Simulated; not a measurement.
# Cs2HfBr6: the cost of one run

Method: DFT r2SCAN, scalar-relativistic, plane waves, PAW.

## Step 1: Starting point

The structure is cubic, space group Fm-3m (No. 225). Conventional cell: a = 10.965 Å, b = 10.965 Å, c = 10.965 Å, α = 90.00°, β = 90.00°, γ = 90.00°. Cs (site symmetry -43m) is surrounded by 12 Br at 3.88 Å. Hf (site symmetry m-3m) has 6 Br at 2.61 Å in its first shell of neighbours. Br (site symmetry 4mm) has 1 Hf at 2.61 Å and 4 Cs at 3.88 Å in its first shell of neighbours.

As a file:

```cif
data_structure
_symmetry_space_group_name_H-M 'P 1'
_symmetry_Int_Tables_number 1
_cell_length_a 7.7533
_cell_length_b 7.7533
_cell_length_c 7.7533
_cell_angle_alpha 60.000
_cell_angle_beta 60.000
_cell_angle_gamma 60.000
_cell_volume 329.57
loop_
_atom_site_label
_atom_site_type_symbol
_atom_site_fract_x
_atom_site_fract_y
_atom_site_fract_z
_atom_site_occupancy
Cs1 Cs 0.25000 0.25000 0.25000 1
Cs2 Cs 0.75000 0.75000 0.75000 1
Hf1 Hf 0.00000 0.00000 0.00000 1
Br1 Br 0.76178 0.23822 0.76178 1
Br2 Br 0.23822 0.23822 0.76178 1
Br3 Br 0.76178 0.76178 0.23822 1
Br4 Br 0.23822 0.76178 0.23822 1
Br5 Br 0.23822 0.76178 0.76178 1
Br6 Br 0.76178 0.23822 0.23822 1
```

(A quick probe on a coarse mesh, which set the mesh and smearing, is not shown.)

## Step 3: Full relaxation

input.yaml reads:

```yaml
crystal:
  lattice:
    - [0.0, 5.48243604, 5.48243604]
    - [5.48243604, 0.0, 5.48243604]
    - [5.48243604, 5.48243604, 0.0]
  atoms:
    - { symbol: Cs, position: [0.25, 0.25, 0.25] }
    - { symbol: Cs, position: [0.75, 0.75, 0.75] }
    - { symbol: Hf, position: [0.0, 0.0, 0.0] }
    - { symbol: Br, position: [0.76178227, 0.23821773, 0.76178227] }
    - { symbol: Br, position: [0.23821773, 0.23821773, 0.76178227] }
    - { symbol: Br, position: [0.76178227, 0.76178227, 0.23821773] }
    - { symbol: Br, position: [0.23821773, 0.76178227, 0.23821773] }
    - { symbol: Br, position: [0.23821773, 0.76178227, 0.76178227] }
    - { symbol: Br, position: [0.76178227, 0.23821773, 0.23821773] }
basis:
  ecutwfc: 500
kpoints:
  mp_grid: { grid: [4, 4, 4] }
hamiltonian:
  xc: r2scan
scf:
  occupations: { method: gaussian, width: 0.02 }
output:
  forces: true
  stress: true
  eigenvalues: true
relax:
  adjacent_minimum: "off"
  f_tol: 0.01
  max_steps: 80
  cell: { stress_tol: 0.05 }
```

Launch:

```bash
$ dft run input.yaml --threads 1 --pin off --max-ram 2560MiB --backend cpu --events-out ev --progress --plain --runs-dir out
```

What time and memory should one allow on 1 thread of Arm Neoverse V2, shared host?

About 88 s, with a peak of 1.5 GiB.
